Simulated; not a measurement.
# LiEu2MnF6: relaxing cell and atoms

The start is LiEu2MnF6, a known structure type filled with other elements, at an estimated volume. Where does it settle when we relax cell and atoms, and what is it like there?

Computed, not measured: unnamed code, DFT, LDA, with U_eff = 3.39 eV on Eu f, collinear spin, plane waves, PAW.

**1. The cell**

The structure is tetragonal, space group I4/mmm (No. 139). Conventional cell: a = 5.587 Å, b = 5.587 Å, c = 8.179 Å, α = 90.00°, β = 90.00°, γ = 90.00°. F (site symmetry 4mm) has 1 Mn at 1.89 Å and 1 Li at 2.20 Å as nearest neighbours. Mn (site symmetry 4/mmm) has 6 F at 1.75 to 1.89 Å as nearest neighbours. Eu (site symmetry -4m2) is surrounded by 12 F at 2.80 to 2.85 Å. F (site symmetry m2m) is surrounded by 1 Mn at 1.75 Å and 1 Li at 2.20 Å. Around Li (site symmetry 4/mmm) lie 6 F at 2.20 Å.

Structure file:

```cif
data_structure
_symmetry_space_group_name_H-M 'P 1'
_symmetry_Int_Tables_number 1
_cell_length_a 5.5866
_cell_length_b 5.5866
_cell_length_c 5.6859
_cell_angle_alpha 60.576
_cell_angle_beta 60.576
_cell_angle_gamma 90.000
_cell_volume 127.64
loop_
_atom_site_label
_atom_site_type_symbol
_atom_site_fract_x
_atom_site_fract_y
_atom_site_fract_z
_atom_site_occupancy
F1 F 0.23100 0.23100 0.53800 1
F2 F 0.76900 0.76900 0.46200 1
Mn1 Mn 0.00000 0.00000 0.00000 1
Eu1 Eu 0.75000 0.25000 0.50000 1
Eu2 Eu 0.25000 0.75000 0.50000 1
F3 F 0.22100 0.22100 0.00000 1
F4 F 0.22100 0.77900 0.00000 1
F5 F 0.77900 0.77900 0.00000 1
F6 F 0.77900 0.22100 0.00000 1
Li1 Li 0.50000 0.50000 0.00000 1
```

It starts from an earlier solution of the starting cell (checkpoint.read).

**2. The walk to rest**

input.yaml

```yaml
crystal:
  lattice:
    - [0.0, 5.58658029, 0.0]
    - [5.58658029, 0.0, 0.0]
    - [2.79329065, 2.79329065, -4.08958501]
  symmetry: { detect: false, time_reversal: true }
  atoms:
    - { symbol: F, position: [0.231, 0.231, 0.538] }
    - { symbol: F, position: [0.769, 0.769, 0.462] }
    - { symbol: Mn, position: [0.0, 0.0, 0.0], spin: 4.5 }
    - { symbol: Eu, position: [0.75, 0.25, 0.5], spin: 7.0 }
    - { symbol: Eu, position: [0.25, 0.75, 0.5], spin: 7.0 }
    - { symbol: F, position: [0.221, 0.221, 0.0] }
    - { symbol: F, position: [0.221, 0.779, 0.0] }
    - { symbol: F, position: [0.779, 0.779, 0.0] }
    - { symbol: F, position: [0.779, 0.221, 0.0] }
    - { symbol: Li, position: [0.5, 0.5, 0.0] }
kpoints:
  mp_grid: { grid: [5, 5, 5], shift: [0, 0, 0] }
magnetization:
  spin_polarized: true
scf:
  occupations: { method: fermi_dirac }
  lower_state_search: "off"
hamiltonian:
  pseudopotentials: { kind: paw }
  xc: lda
  hubbard:
    projectors: all-electron-ortho-atomic
    sites: [{ species: Eu, l: f, u_eff: 3.39 }]
basis:
  ecutwfc: 420
  fft_grid_basis: typed
relax:
  max_steps: 60
  cell: { p_target: 0.0 }
  f_tol: 0.03
output:
  forces: true
  stress: true
  eigenvalues: true
  populations: true
  elf: true
  write_potential: true
  volumetric_format: npy
  dos:
    e_range: [-12, 8]
    de: 0.05
    projected: { site_lists: { Eu: [Eu], F: [F], Li: [Li], Mn: [Mn] } }
  bader: false
checkpoint:
  read: saved_state
```

The run is started by

```bash
$ dft run input.yaml --threads 2 --pin off --max-ram 4096MiB --backend cpu --events-out ev --progress --plain --runs-dir out
```

Log (excerpt; [...] marks lines left out):

```text
Warning: RAYON_NUM_THREADS=2 ignored (pool sized by the plan → 2); use --threads N
F: projections on atomic orbitals take those of the free atom [He] 2s2 2p5, of charge +0.00 (hamiltonian.pseudopotentials.projection_atoms); the dataset's partial waves leave at most 1.6e-8 of an orbital's norm unspanned inside its sphere
Mn: projections on atomic orbitals take those of the free atom [Ne] 3s2 3p6 3d5 4s2, of charge +0.00 (hamiltonian.pseudopotentials.projection_atoms); the dataset's partial waves leave at most 9.0e-7 of an orbital's norm unspanned inside its sphere
Eu: projections on atomic orbitals take those of the free atom [Kr 4d10] 4f7 5s2 5p6 5d0 6s2, of charge +0.00 (hamiltonian.pseudopotentials.projection_atoms); the dataset's partial waves leave at most 1.0e-3 of an orbital's norm unspanned inside its sphere
Li: projections on atomic orbitals take those of the free atom 1s2 2s1, of charge +0.00 (hamiltonian.pseudopotentials.projection_atoms); the dataset's partial waves leave at most 8.9e-11 of an orbital's norm unspanned inside its sphere
the start keeps a symmetry that the run doesn't impose, so 10 atoms are moved at random by 1.00e-2 Å, to let the relaxation leave a saddle point. relax.escape_saddle: false keeps them in place
[...]
Pseudopotentials: kind: paw
Pseudopotential: F, paw, valence charge 7, recommended cutoff 420 eV (normal), F.paw
Pseudopotential: Mn, paw, valence charge 15, recommended cutoff 420 eV (normal), Mn.paw
Pseudopotential: Eu, paw, valence charge 17, recommended cutoff 420 eV (normal), Eu.paw
Pseudopotential: Li, paw, valence charge 3, recommended cutoff 420 eV (normal), Li.paw
Functional definition: SPW92
[...]
Crystal: 10 atoms, lattice volume = 127.635 Å³
Basis set: ecut = 420 eV, 2493 PW (Γ)
Bands: 68, of which v1, the nominal top of the filled ones, is band 47 counted from 1 (46 counted from 0)
Symmetry: 1 space group operations
k-points: 63 of 125 (time reversal used)
[...]
Starting moments: Σ|m| = 18.5 μB on 3 of 10 sites; this step starts from the density that it was given
[...]
SCF iter   1: F=—  HF=-25943.938398 eV  |F-HF|=—  |Δ(HF+E_count)|=         —  Δρ=1.23e-2 (↑1.12e-2 ↓1.23e-2)  dr2=3.86e-2  dr2_m=4.05e-2  M=13.759 μB ∫|m|=15.614 μB  β_m=0.30  ethr=4.16e-5  ⟨swp⟩=2.0  Hψ=41805  notcnv=0
[...]
spin=Collinear: Kerker preconditioning applied to the charge; magnetization (m = ρ↑ − ρ↓) channel mixes plain (no charge-response kernel on spin).
[...]
spin-set hold released at iteration 9 (site moments contracting): the magnetisation degrees of freedom join the quasi-Newton model from the next iteration; the mixer history was flushed
[...]
spin=Collinear: Kerker preconditioning applied to the charge; magnetization (m = ρ↑ − ρ↓) channel mixes plain (no charge-response kernel on spin).
[...]
SCF iter   9: F=-25944.194645 eV  HF=-25944.194645 eV  |F-HF|=4.05e-8  |Δ(HF+E_count)|=   6.05e-8  Δρ=3.67e-6 (↑3.67e-6 ↓2.28e-6)  dr2=4.53e-8  dr2_m=2.23e-9  M=13.754 μB ∫|m|=15.632 μB  ethr=1.06e-10  ⟨swp⟩=10.4  Hψ=54514  notcnv=0
[...]
```

**3. More of the same log**

Output, continued (excerpt; [...] marks lines left out):

```text
relax step   1: F+E_penalty+E_count = -25944.19464515 eV  Δ(F+E_penalty+E_count) = +0.000e0 eV  max|allowed force component| = 3.264e0 eV/Å  Δτ_max = 0.0000 Å  P = +5.940 GPa  Ω = 127.635 Å³  (9 SCF iters, dr2 threshold 1.00e-7 eV, accepted)
[...]
relax step   5: F+E_penalty+E_count = -25947.29862531 eV  Δ(F+E_penalty+E_count) = -7.240e-2 eV  max|allowed force component| = 2.015e-1 eV/Å  Δτ_max = 0.1029 Å  P = -2.355 GPa  Ω = 114.926 Å³  energy of the carried Pulay correction = +7.196e-2 eV  (11 SCF iters, dr2 threshold 1.00e-6 eV, accepted)
[...]
relax step   9: F+E_penalty+E_count = -25947.68453539 eV  Δ(F+E_penalty+E_count) = -1.051e-1 eV  max|allowed force component| = 1.523e-1 eV/Å  Δτ_max = 0.2000 Å  P = -0.330 GPa  Ω = 113.271 Å³  energy of the carried Pulay correction = +8.189e-2 eV  (10 SCF iters, dr2 threshold 1.00e-6 eV, accepted)
[...]
relax step  13: F+E_penalty+E_count = -25947.75752432 eV  Δ(F+E_penalty+E_count) = +1.210e-2 eV  max|allowed force component| = 2.452e-3 eV/Å  Δτ_max = 0.0000 Å  P = -0.289 GPa  Ω = 113.464 Å³  stress off target by 7.31e-1 GPa  SCF on the basis re-selected at this cell (its energy is not [...]
relax step  17: F+E_penalty+E_count = -25947.76403126 eV  Δ(F+E_penalty+E_count) = -4.875e-4 eV  max|allowed force component| = 7.783e-4 eV/Å  Δτ_max = 0.0048 Å  P = +0.010 GPa  Ω = 113.097 Å³  energy of the carried Pulay correction = +2.397e-3 eV  (7 SCF iters, dr2 threshold 1.27e-8 eV, accepted)
relax step  18: F+E_penalty+E_count = -25947.76205667 eV  Δ(F+E_penalty+E_count) = +1.975e-3 eV  max|allowed force component| = 6.410e-4 eV/Å  Δτ_max = 0.0000 Å  P = -0.015 GPa  Ω = 113.097 Å³  stress off target by 8.40e-2 GPa  SCF on the basis re-selected at this cell (its energy is not [...]
```

(Part 1 of 2 ends here.)

Cost: the run behind this (10 atoms in its input) took 43 min of wall time on 2 threads of Arm Neoverse V1, with a peak memory of 1.4 GiB. The host was shared, and the program was a development build.
